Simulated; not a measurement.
# HfS2: the cost of one run

Method: DFT PBE+D3(BJ), scalar-relativistic, plane waves, PAW.

4 further runs of the same task are left out: 4 set aside as unsound or not needed.

## (1) The structure to begin with

It takes space group P-3m1 (No. 164, trigonal). Conventional cell: a = 3.618 Å, b = 3.618 Å, c = 32.000 Å, α = 90.00°, β = 90.00°, γ = 120.00°. Hf (site symmetry -3m) has 6 S at 2.55 Å as nearest neighbours. S (site symmetry 3m) has 3 Hf at 2.55 Å as nearest neighbours.

Structure file:

```cif
data_structure
_symmetry_space_group_name_H-M 'P-3m1'
_symmetry_Int_Tables_number 164
_cell_length_a 3.6184
_cell_length_b 3.6184
_cell_length_c 32.0000
_cell_angle_alpha 90.000
_cell_angle_beta 90.000
_cell_angle_gamma 120.000
_cell_volume 362.83
loop_
_atom_site_label
_atom_site_type_symbol
_atom_site_symmetry_multiplicity
_atom_site_Wyckoff_symbol
_atom_site_fract_x
_atom_site_fract_y
_atom_site_fract_z
_atom_site_occupancy
Hf1 Hf 1 b 0.00000 0.00000 0.50000 1
S1 S 2 d 0.33333 0.66667 0.54548 1
```

This sheet was relaxed beforehand with the same method; its gap on the mesh is 1.23 eV.

## (3) Plan of the scan

Atoms count from 1 in the order of the input.

The upper layer of a bilayer is slid over the lower one; relaxed at each slide: the heights of all atoms; the origin of the map has S6 above S2.

The axes are (1) slide of the upper layer along the first cell vector, from S6 above S2: 6 values from 0.000 to 0.833, periodic; (2) slide of the upper layer along the second cell vector, from S6 above S2: 6 values from 0.000 to 0.833, periodic.

Relaxed at each point: the heights of all atoms. Points are written as (first, second).

The two vectors of the plane (Å): (3.618, 0.000, 0.000); (-1.809, 3.134, 0.000).

(The set-up runs are not shown.)

## (4) The run at (0/6, 0/6) of the map's two axes

input.yaml reads:

```yaml
crystal:
  lattice:
    - [3.6183553018, 0.0, 0.0]
    - [-1.8091776509, 3.1335876113, 0.0]
    - [0.0, 0.0, 23.3218276979]
  atoms:
    - { symbol: Hf, position: [0.0, 0.0, 0.2553597858] }
    - { symbol: S, position: [0.3333333333, 0.6666666667, 0.3177672841] }
    - { symbol: S, position: [0.6666666667, 0.3333333333, 0.1929522874] }
    - { symbol: Hf, position: [-0.3333333333, 0.3333333333, 0.5320067936] }
    - { symbol: S, position: [0.0, 1.0, 0.5944142919] }
    - { symbol: S, position: [0.3333333333, 0.6666666667, 0.4695992952] }
basis:
  ecutwfc: 420
kpoints:
  mp_grid: { grid: [9, 9, 1] }
hamiltonian:
  xc: pbe
  dispersion: d3bj
scf:
  occupations: { method: gaussian, width: 0.05 }
output:
  forces: true
  eigenvalues: true
relax:
  adjacent_minimum: "off"
  f_tol: 0.003
  max_steps: 20
  constraints: [{ site: 2 }, { sites: [0, 1, 3, 4, 5], fix: xy }]
efield:
  axis: 3
  dipole_correction: true
  ramp_width: 0.04
```

Command:

```console
$ dft run input.yaml --threads 1 --pin off --max-ram 3072MiB --backend cpu --events-out ev --progress --plain --runs-dir out
```

What time and memory should one allow on 1 thread of Intel Xeon Platinum 8259CL at 2.50GHz (Skylake/Cascade Lake), shared host?

About 60 s, with a peak of 0.54 GiB.
